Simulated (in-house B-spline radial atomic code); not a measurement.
**Bh⁴⁰⁺: ionisation energy by several methods**

Wanted: one ionisation energy, Bh⁴⁰⁺ to configuration [Kr] 4d10 4f14 5s2 5p4, up the ladder of functionals.

Program: in-house B-spline radial atomic code version 1. Level of theory: non-relativistic, several functionals, spin-polarised, exact exchange averaged over the configuration; spherical all-electron atom at the radial basis limit. These are calculated values, not measurements, unless marked.

**1. The system**

```
element       : bohrium (Z = 107)
charge        : +40
electrons     : 67
configuration : [Kr] 4d10 4f14 5s2 5p5
nucleus       : point
```

The outer shells:

[Kr] 4d10 4f14 5s2 5p5
```
[Kr] core
4d [↑↓][↑↓][↑↓][↑↓][↑↓]
4f [↑↓][↑↓][↑↓][↑↓][↑↓][↑↓][↑↓]
5s [↑↓]
5p [↑↓][↑↓][↑ ]
```

Where spins are not typed, each open shell is filled with up spins first.

The configuration is taken from the isoelectronic series, and need not be the lowest at this charge.

**2. PBE0**

Settings, as recorded:

```ini
Z = 107
electrons = 67.0
configuration = [Kr] 4d10 4f14 5s2 5p5
hamiltonian = nr
method = pbe0
spin_polarised = True
exact_exchange = averaged over the configuration
```

Launch:

```bash
$ python run_scf.py task.json out
```

The settings of every run stand in task.json; they run in order.

The program writes no log. Results of the run, from its result record (rounded, main fields):

```text
{
  "status": "converged",
  "scf [iteration, energy, orbital gradient]": [
    [1, -35605.3627573, 9.56],
    [2, -35892.3864903, 3.74],
    [3, -35935.0886704, 1.3],
    [4, -35940.0109296, 0.428],
    [5, -35940.4758167, 0.146],
    [6, -35940.5612884, 0.00363],
    [7, -35940.5613211, 8.1e-05],
    [8, -35940.5613211, 4.05e-06],
    [9, -35940.5613211, 2.92e-08]
  ],
  "energy [hartree]": {"total": -35940.5613211, "kinetic": 35936.2881114, "nuclear": -81663.4710703, "coulomb": 10285.7739492, "exact_exchange": -123.848951323, "xc": -375.303360104},
  "orbitals [hartree, bohr; first row names the columns]": [
    ["name", "occ", "eps", "<r>", "<r^2>", "<1/r>", "r_max", "density_at_nucleus", "spin_orbit_zeta"],
    ["1s up", 1.0, -5110.6099, 0.014118, 0.00026618, 106.43, 0.0093794, 385920.0, "-"],
    ["1s down", 1.0, -5110.5891, 0.014118, 0.00026617, 106.43, 0.0093794, 385920.0, "-"],
    ["2s up", 1.0, -957.87634, 0.058738, 0.0040387, 25.414, 0.050524, 43954.0, "-"],
    ["2s down", 1.0, -957.86558, 0.058738, 0.0040386, 25.414, 0.050524, 43954.0, "-"],
    ["2p up", 3.0, -932.7096, 0.049453, 0.0029544, 25.459, 0.039037, "-", 125.85],
    ["2p down", 3.0, -932.69126, 0.049454, 0.0029545, 25.459, 0.039038, "-", 125.84],
    ["3s up", 1.0, -291.073, 0.14425, 0.023678, 10.171, 0.1351, 10519.0, "-"],
    ["3s down", 1.0, -291.05909, 0.14425, 0.023678, 10.171, 0.1351, 10519.0, "-"],
    ["3p up", 3.0, -278.41372, 0.13628, 0.021439, 10.141, 0.12618, "-", 29.519],
    ["3p down", 3.0, -278.39457, 0.13629, 0.02144, 10.141, 0.12619, "-", 29.515],
    ["3d up", 5.0, -254.88947, 0.11737, 0.015988, 10.104, 0.097718, "-", 5.0634],
    ["3d down", 5.0, -254.87573, 0.11737, 0.015988, 10.104, 0.097719, "-", 5.0634],
    ["4s up", 1.0, -114.24142, 0.29631, 0.098544, 4.8119, 0.28709, 3092.9, "-"],
    ["4s down", 1.0, -114.21391, 0.29627, 0.09851, 4.812, 0.28711, 3092.5, "-"],
    ["4p up", 3.0, -108.04925, 0.29311, 0.097071, 4.7479, 0.28246, "-", 8.4527],
    ["4p down", 3.0, -108.01627, 0.29317, 0.097108, 4.7464, 0.28252, "-", 8.4456],
    ["4d up", 5.0, -96.481708, 0.28386, 0.092116, 4.6254, 0.26799, "-", 1.3602],
    ["4d down", 5.0, -96.45695, 0.2838, 0.092074, 4.626, 0.268, "-", 1.3606],
    ["4f up", 7.0, -80.400098, 0.26103, 0.077969, 4.4512, 0.21963, "-", 0.32214],
    ["4f down", 7.0, -80.380466, 0.26097, 0.077919, 4.452, 0.21961, "-", 0.32227],
    ["5s up", 1.0, -58.521582, 0.53903, 0.32301, 2.5877, 0.54122, 1094.8, "-"],
    ["5s down", 1.0, -58.349151, 0.53915, 0.32317, 2.5872, 0.54108, 1094.4, "-"],
    ["5p up", 3.0, -55.566866, 0.54478, 0.33104, 2.5338, 0.54605, "-", 2.9489],
    ["5p down", 2.0, -55.445819, 0.54477, 0.33111, 2.5353, 0.54593, "-", 2.956]
  ],
  "sum_r [bohr^k]": {"-1": 763.21, "1": 15.36813, "2": 5.455465},
  "density_at_nucleus [bohr^-3]": 889157.4,
  "spin_density_at_nucleus [bohr^-3]": -0.6718,
  "mass_velocity [hartree]": -11419.32,
  "darwin [hartree]": 7958.165,
  "ionisation_energy [hartree]": 55.9953726
}
```

Run time: 0.65 s. Hardware: 1 thread, shared host.

The run also solves the next ion with the same method; the record keeps the difference, ionisation_energy.

**3. TPSSh**

Settings: those of step 2 with these lines changed.

```diff
@@ -4,3 +4,3 @@
 hamiltonian = nr
-method = pbe0
+method = tpssh
 spin_polarised = True
```

From the record:

```text
{
  "status": "converged",
  "scf [iteration, energy, orbital gradient]": [
    [1, -35939.6683412, 0.165],
    [2, -35939.6720409, 0.00236],
    [3, -35939.6720505, 0.000945],
    [4, -35939.6720515, 0.000399],
    [5, -35939.6720516, 5.48e-05],
    [6, -35939.6720516, 1.09e-05],
    [7, -35939.6720516, 4.56e-07]
  ],
  "energy [hartree]": {"total": -35939.6720516, "kinetic": 35935.400466, "nuclear": -81661.6801458, "coulomb": 10284.9670922, "exact_exchange": -49.5367666569, "xc": -448.822697321},
  "orbitals [hartree, bohr; first row names the columns]": [
    ["name", "occ", "eps", "<r>"],
    ["1s up", 1.0, -5108.2001, 0.014115],
    ["1s down", 1.0, -5108.182, 0.014115],
    ["2s up", 1.0, -956.17845, 0.058732],
    ["2s down", 1.0, -956.17091, 0.058732],
    ["2p up", 3.0, -931.01482, 0.049451],
    ["2p down", 3.0, -931.00018, 0.049451],
    ["3s up", 1.0, -290.16861, 0.14424],
    ["3s down", 1.0, -290.15833, 0.14424],
    ["3p up", 3.0, -277.53739, 0.13628],
    ["3p down", 3.0, -277.52286, 0.13629],
    ["3d up", 5.0, -254.10177, 0.11737],
    ["3d down", 5.0, -254.08915, 0.11737],
    ["4s up", 1.0, -113.8105, 0.2964],
    ["4s down", 1.0, -113.79277, 0.29637],
    ["4p up", 3.0, -107.63462, 0.29323],
    ["4p down", 3.0, -107.6128, 0.29324],
    ["4d up", 5.0, -96.119251, 0.28394],
    ["4d down", 5.0, -96.098979, 0.2839],
    ["4f up", 7.0, -80.111342, 0.26108],
    ["4f down", 7.0, -80.092493, 0.26102],
    ["5s up", 1.0, -58.36342, 0.53898],
    ["5s down", 1.0, -58.221272, 0.539],
    ["5p up", 3.0, -55.458427, 0.54467],
    ["5p down", 2.0, -55.338569, 0.54467]
  ],
  "sum_r [bohr^k]": {"-1": 763.1933, "1": 15.36961, "2": 5.456278},
  "ionisation_energy [hartree]": 55.9954366
}
```

Wall time 0.99 s (1 thread, shared host).

Meta-GGA runs start from a PBE run whose iterations are not counted.

**4. HSE06**

Settings: those of step 3 with these lines changed.

```diff
@@ -4,3 +4,3 @@
 hamiltonian = nr
-method = tpssh
+method = hse06
 spin_polarised = True
```

From the record:

```text
{
  "status": "converged",
  "scf [iteration, energy, orbital gradient]": [
    [1, -35604.8898338, 9.55],
    [2, -35891.8093816, 3.72],
    [3, -35934.5155544, 1.29],
    [4, -35939.436438, 0.429],
    [5, -35939.9008039, 0.144],
    [6, -35939.9862736, 0.00354],
    [7, -35939.9863059, 8.24e-05],
    [8, -35939.986306, 4.13e-06],
    [9, -35939.986306, 2.38e-08]
  ],
  "energy [hartree]": {"total": -35939.986306, "kinetic": 35935.7158119, "nuclear": -81662.6901142, "coulomb": 10285.5756137, "exact_exchange": -122.824327859, "xc": -375.763289554},
  "orbitals [hartree, bohr; first row names the columns]": [
    ["name", "occ", "eps", "<r>"],
    ["1s up", 1.0, -5110.5762, 0.014117],
    ["1s down", 1.0, -5110.5556, 0.014117],
    ["2s up", 1.0, -957.84274, 0.058737],
    ["2s down", 1.0, -957.83224, 0.058737],
    ["2p up", 3.0, -932.63774, 0.049455],
    ["2p down", 3.0, -932.61948, 0.049455],
    ["3s up", 1.0, -291.05101, 0.14424],
    ["3s down", 1.0, -291.03727, 0.14424],
    ["3p up", 3.0, -278.38141, 0.13628],
    ["3p down", 3.0, -278.3623, 0.13629],
    ["3d up", 5.0, -254.85627, 0.11737],
    ["3d down", 5.0, -254.84252, 0.11737],
    ["4s up", 1.0, -114.22923, 0.29628],
    ["4s down", 1.0, -114.2019, 0.29625],
    ["4p up", 3.0, -108.03259, 0.29308],
    ["4p down", 3.0, -107.99974, 0.29315],
    ["4d up", 5.0, -96.4624, 0.28385],
    ["4d down", 5.0, -96.437738, 0.2838],
    ["4f up", 7.0, -80.379049, 0.26103],
    ["4f down", 7.0, -80.359496, 0.26097],
    ["5s up", 1.0, -58.496005, 0.53911],
    ["5s down", 1.0, -58.325547, 0.53923],
    ["5p up", 3.0, -55.539839, 0.54489],
    ["5p down", 2.0, -55.420728, 0.54489]
  ],
  "sum_r [bohr^k]": {"-1": 763.2027, "1": 15.36863, "2": 5.456042},
  "ionisation_energy [hartree]": 55.9911678
}
```

Run time: 1.5 s. Hardware: 1 thread, shared host.

**5. The ladder**

| method | rung | total energy (hartree) | ΔSCF (eV) | −ε highest (eV) |
| --- | --- | --- | --- | --- |
| PBE0 | global hybrid | -35940.5613 | 1523.71 | 1508.76 (5p down) |
| TPSSh | global hybrid | -35939.6721 | 1523.71 | 1505.84 (5p down) |
| HSE06 | range-separated hybrid | -35939.9863 | 1523.60 | 1508.07 (5p down) |

**Reading.** For the ionisation energy the methods span 0.12 eV, from HSE06 (1523.60 eV) to TPSSh (1523.71 eV), which is 0.0076 % of the mean. No tabulated value is at hand. Relativistic terms that a run leaves out are large in so heavy an atom.

What each method cost (CPU seconds, one thread, shared host; runs marked * also made radial tables):

| method | CPU time |
| --- | --- |
| PBE0 | 0.65 s |
| TPSSh | 0.98 s |
| HSE06 | 1.5 s |
